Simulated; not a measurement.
# SnGe3Te4: the cost of one run

Method: DFT PBE, scalar-relativistic, plane waves, PAW, unless a step names another level.

## 1. The structure to begin with

Symmetry: Pm-3m, No. 221, cubic system. The conventional cell has a = 6.127 Å, b = 6.127 Å, c = 6.127 Å, α = 90.00°, β = 90.00°, γ = 90.00°. Sn (site symmetry m-3m) is surrounded by 6 Te at 3.06 Å. Ge (site symmetry 4/mmm) is surrounded by 6 Te at 3.06 Å. Te (site symmetry 4/mmm) is surrounded by 4 Ge at 3.06 Å and 2 Sn at 3.06 Å. Te (site symmetry m-3m) has 6 Ge at 3.06 Å as nearest neighbours.

As a file:

```cif
data_structure
_symmetry_space_group_name_H-M 'P 1'
_symmetry_Int_Tables_number 1
_cell_length_a 6.1271
_cell_length_b 6.1271
_cell_length_c 6.1271
_cell_angle_alpha 90.000
_cell_angle_beta 90.000
_cell_angle_gamma 90.000
_cell_volume 230.02
loop_
_atom_site_label
_atom_site_type_symbol
_atom_site_fract_x
_atom_site_fract_y
_atom_site_fract_z
_atom_site_occupancy
Sn1 Sn 0.00000 0.00000 0.00000 1
Ge1 Ge 0.50000 0.00000 0.50000 1
Ge2 Ge 0.50000 0.50000 0.00000 1
Ge3 Ge 0.00000 0.50000 0.50000 1
Te1 Te 0.00000 0.50000 0.00000 1
Te2 Te 0.50000 0.50000 0.50000 1
Te3 Te 0.00000 0.00000 0.50000 1
Te4 Te 0.50000 0.00000 0.00000 1
```

The cell was relaxed beforehand at this level, from a generated guess; it needn't be the stable form of this composition. At a tolerance of 0.05 Å it has space group Pm-3m (No. 221); it has 28.75 Å³/atom, an uncorrected energy of -0.10 eV/atom over the elements.

## 2. Bands, states and charges

Contents of input.yaml:

```yaml
crystal:
  lattice:
    - [6.1271185667, 0.0, 0.0]
    - [0.0, 6.1271185667, 0.0]
    - [0.0, 0.0, 6.1271185667]
  atoms:
    - { symbol: Sn, position: [0.0, 0.0, 0.0] }
    - { symbol: Ge, position: [0.5, 0.0, 0.5] }
    - { symbol: Ge, position: [0.5, 0.5, 0.0] }
    - { symbol: Ge, position: [0.0, 0.5, 0.5] }
    - { symbol: Te, position: [0.0, 0.5, 0.0] }
    - { symbol: Te, position: [0.5, 0.5, 0.5] }
    - { symbol: Te, position: [0.0, 0.0, 0.5] }
    - { symbol: Te, position: [0.5, 0.0, 0.0] }
basis:
  ecutwfc: 420
kpoints:
  mp_grid: { grid: [6, 6, 6] }
  band_path:
    path:
      - [[0.0, 0.0, 0.0], [0.0, 0.5, 0.0], [0.5, 0.5, 0.0], [0.0, 0.0, 0.0], [0.5, 0.5, 0.5], [0.0, 0.5, 0.0]]
      - [[0.5, 0.5, 0.5], [0.5, 0.5, 0.0]]
    npoints: 14
hamiltonian:
  xc: pbe
scf:
  occupations: { method: gaussian, width: 0.1 }
  n_extra_bands: 20
output:
  forces: true
  stress: true
  eigenvalues: true
  populations: true
  dos: { projected: true, de: 0.02, nscf_kmesh: { grid: [8, 8, 8] } }
  bader: true
  write_density: true
  write_potential: true
  elf: true
  volumetric_format: npy
```

The run is started by

```bash
dft run input.yaml --threads 1 --pin off --max-ram 2560MiB --backend cpu --events-out ev --progress --plain --runs-dir out
```

**Question.** How long does this run take on 1 thread of Intel Xeon at 2.50GHz (Skylake/Cascade Lake), shared host, and how much memory does it need?

About 4.3 min, with a peak of 1.1 GiB.
